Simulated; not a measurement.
# MgGeAs2: how the settings move a single-point run, part 2 of 2

Question: which choices in the input matter for MgGeAs2? The cell is built on a prototype (ordering on zincblende) and needn't be the phase found in nature.

Reference level DFT, r2SCAN, plane waves, PAW.

### 8 Changed: occupations.method gaussian, occupations.width 0.5

input.yaml

```yaml
crystal:
  lattice:
    - [2.0679063759, 1.1939063027, 6.8086235728]
    - [-2.0679063759, 1.1939063027, 6.8086235728]
    - [0.0, -2.3878126055, 6.8086235728]
  atoms:
    - { symbol: Mg, position: [1.006946951, 0.006946951, 0.006946951] }
    - { symbol: Ge, position: [0.4916926215, 0.4916926215, 0.4916926215] }
    - { symbol: As, position: [0.3772437644, 0.3772437644, 0.3772437644] }
    - { symbol: As, position: [0.874116663, 0.874116663, 0.874116663] }
kpoints:
  mp_grid: { grid: [6, 6, 6] }
hamiltonian:
  xc: r2scan
scf:
  occupations: { method: gaussian, width: 0.5 }
  n_extra_bands: 5
output:
  forces: true
  stress: true
  eigenvalues: true
```

Command:

```bash
$ dft run input.yaml --threads 4 --pin off --max-ram 3686MiB --backend cpu --events-out ev --progress --plain --runs-dir out
```

Output, cut to the lines that bear on the results:

```text
Warning: RAYON_NUM_THREADS=4 ignored (pool sized by the plan → 4); use --threads N
[...]
scf.n_extra_bands = 5 over 27 filled bands (N_el = 54.0): the run solves 32 bands
[...]
Pseudopotentials: kind: paw
Pseudopotential: Mg, paw, valence charge 10, recommended cutoff 500 eV (meta_gga), Mg.paw
Pseudopotential: Ge, paw, valence charge 14, recommended cutoff 500 eV (meta_gga), Ge.paw
Pseudopotential: As, paw, valence charge 15, recommended cutoff 500 eV (meta_gga), As.paw
Functional definition: r2SCAN
[...]
Crystal: 4 atoms, lattice volume = 100.858 Å³
Basis set: ecut = 500 eV, 2539 PW (Γ), FFT grids on a1−a3, a2−a3, a3, exchange–correlation on 128×128×216 points (64 copies of the dense FFT grid, shifted against one another)
Bands: 32, of which v1, the nominal top of the filled ones, is band 27 counted from 1 (26 counted from 0)
Symmetry: 6 space group operations
[...]
SCF iter   1: F=—  HF=-15959.438264 eV  |F-HF|=—  |Δ(HF+E_count)|=         —  Δρ=5.99e-3  dr2=5.18e-2  dr2_τ=8.61e-3  ethr=1.77e-3  ⟨swp⟩=5.0  Hψ=3604  notcnv=0
[...]
SCF iter   7: F=-15959.460235 eV  HF=-15959.460235 eV  |F-HF|=4.61e-9  |Δ(HF+E_count)|=   3.69e-7  Δρ=5.28e-6  dr2=2.25e-8  dr2_τ=4.48e-10  ethr=1.85e-10  ⟨swp⟩=6.8  Hψ=4559  notcnv=0
[...]
SCF converged after 7 iterations
Free energy (F): -15959.460235 eV
[...]
E sigma→0 (E₀):  -15959.411591 eV
Entropy (-TS):   -0.097287 eV (-24.322 meV/atom)
Fermi energy:    6.613090 eV
[...]
--- Forces (eV/Å), atoms counted from 1 ---
  atom   1  Mg    -0.00000000     0.00000000    -0.10130700
  atom   2  Ge     0.00000000    -0.00000000     0.19806329
  atom   3  As     0.00000000     0.00000000    -0.03113016
  atom   4  As    -0.00000000     0.00000000    -0.06566271
[...]
--- Stress (GPa, compression-positive) ---
        0.051931       0.000000       0.000000
        0.000000       0.051931      -0.000000
        0.000000      -0.000000       0.360087
  P = ⅓ Tr σ = 0.1546 GPa (1.546 kbar)
--- Band table (eV; the first three rows and the last of 32) ---
[...]
```

It took 6 s on 4 threads of an x86-64 CPU, shared host; peak memory 0.73 GiB.

Changing the smearing moves the energy by +0.4 meV/atom (σ→0 values), and the largest force goes from 0.00 to 0.20 eV/Å.

### 9 Variant: mixing.ndim 30

input.yaml

```yaml
crystal:
  lattice:
    - [2.0679063759, 1.1939063027, 6.8086235728]
    - [-2.0679063759, 1.1939063027, 6.8086235728]
    - [0.0, -2.3878126055, 6.8086235728]
  atoms:
    - { symbol: Mg, position: [1.006946951, 0.006946951, 0.006946951] }
    - { symbol: Ge, position: [0.4916926215, 0.4916926215, 0.4916926215] }
    - { symbol: As, position: [0.3772437644, 0.3772437644, 0.3772437644] }
    - { symbol: As, position: [0.874116663, 0.874116663, 0.874116663] }
kpoints:
  mp_grid: { grid: [6, 6, 6] }
hamiltonian:
  xc: r2scan
scf:
  occupations: { method: fermi_dirac, width: 0.02 }
  n_extra_bands: 5
  mixing: { ndim: 30 }
  max_iter: 98
output:
  forces: true
  stress: true
  eigenvalues: true
```

Command:

```bash
$ dft run input.yaml --threads 4 --pin off --max-ram 3686MiB --backend cpu --events-out ev --progress --plain --runs-dir out
```

Output, cut to the lines that bear on the results:

```text
Warning: RAYON_NUM_THREADS=4 ignored (pool sized by the plan → 4); use --threads N
[...]
scf.n_extra_bands = 5 over 27 filled bands (N_el = 54.0): the run solves 32 bands
[...]
[... 5 set-up lines as earlier in the session ...]
[...]
Crystal: 4 atoms, lattice volume = 100.858 Å³
Basis set: ecut = 500 eV, 2539 PW (Γ), FFT grids on a1−a3, a2−a3, a3, exchange–correlation on 128×128×216 points (64 copies of the dense FFT grid, shifted against one another)
Bands: 32, of which v1, the nominal top of the filled ones, is band 27 counted from 1 (26 counted from 0)
[... 1 set-up line as earlier in the session ...]
[...]
SCF iter   1: F=—  HF=-15959.402273 eV  |F-HF|=—  |Δ(HF+E_count)|=         —  Δρ=6.55e-3  dr2=8.29e-2  dr2_τ=9.05e-3  ethr=1.77e-3  ⟨swp⟩=6.2  Hψ=4026  notcnv=0
[...]
SCF iter   8: F=-15959.413551 eV  HF=-15959.413551 eV  |F-HF|=1.59e-8  |Δ(HF+E_count)|=   2.54e-7  Δρ=4.18e-6  dr2=2.93e-8  dr2_τ=3.75e-10  ethr=1.85e-10  ⟨swp⟩=9.6  Hψ=4618  notcnv=0
[...]
SCF converged after 8 iterations
Free energy (F): -15959.413551 eV
[...]
E sigma→0 (E₀):  -15959.413102 eV
Entropy (-TS):   -0.000898 eV (-0.225 meV/atom)
Fermi energy:    6.535650 eV
[...]
--- Forces (eV/Å), atoms counted from 1 ---
  atom   1  Mg    -0.00000000    -0.00000000     0.00054798
  atom   2  Ge     0.00000000     0.00000000    -0.00196456
  atom   3  As     0.00000000    -0.00000000     0.00251675
  atom   4  As    -0.00000000     0.00000000    -0.00101610
[...]
--- Stress (GPa, compression-positive) ---
        0.004202       0.000000       0.000000
        0.000000       0.004202       0.000000
        0.000000       0.000000      -0.011697
  P = ⅓ Tr σ = -0.0011 GPa (-0.011 kbar)
--- Band table (eV; the first three rows and the last of 32) ---
[...]
```

It took 6.5 s on 4 threads of an x86-64 CPU, shared host; peak memory 0.72 GiB.

Energy and cycle count are those of the reference, so the change (mixing) left the result and the number of cycles as they were.

### 10 All runs together

What follows sums up all 2 parts.

```csv
run,ending,energy change,pressure (GPa),gap (eV),force (eV/Å),cycles,time
reference,converged,0,0.0,0.00,0.00,8,8.6 s
1: ecutwfc 750,converged,-1.2 meV/atom,0.0,0.00,0.00,8,10 s
"2: spin_polarized true, initial_magnetization 0.5",converged,0.0 meV/atom,0.0,0.00,0.00,17,21 s
3: dispersion rvv10,converged,+1.05 eV/atom (offset of the dispersion model),-0.6,0.00,0.01,7,12 s
"4: mp_grid.grid [8, 8, 1]",converged,-10.4 meV/atom,-0.1,0.00,0.33,8,4.8 s
"5: occupations.method gaussian, occupations.width 0.5",converged,+0.4 meV/atom (σ→0),0.2,0.00,0.20,7,6 s
6: mixing.ndim 30,converged,0.0 meV/atom,0.0,0.00,0.00,8,6.5 s
```

Times don't compare one to one where runs were asked for different outputs or read a saved state (see the inputs); cycles may leave out searches for a lower state.

Residual by cycle in the longest SCF loop of each run; runs are numbered as in the table. The quantity is the density residual dr2, in eV.

```csv
cycle,reference,run 1,run 2,run 3,run 4,run 5,run 6
1,0.083,0.0831,3.59,0.0784,0.0956,0.0518,0.0829
2,0.0152,0.0152,2.79,0.0145,0.0437,0.019,0.0415
4,1.2e-4,9.2e-5,0.0946,7.3e-5,2.4e-4,1.2e-4,1.4e-4
5,6.0e-5,5.5e-5,0.0848,4.3e-5,8.9e-6,8.7e-6,3.9e-5
7,4.4e-7,1.7e-7,9.7e-4,5.8e-8,1.5e-7,2.2e-8,1.6e-7
8,2.0e-8,9.2e-9,2.3e-4,-,3.7e-9,-,2.9e-8
10,-,-,1.1e-5,-,-,-,-
11,-,-,4.9e-6,-,-,-,-
13,-,-,1.7e-7,-,-,-,-
14,-,-,8.5e-9,-,-,-,-
16,-,-,5.3e-10,-,-,-,-
17,-,-,5.1e-11,-,-,-,-
```

Of the variants the dearest is «spin_polarized true, initial_magnetization 0.5» (21 s), the cheapest «mp_grid.grid [8, 8, 1]» (4.8 s), on a shared host.
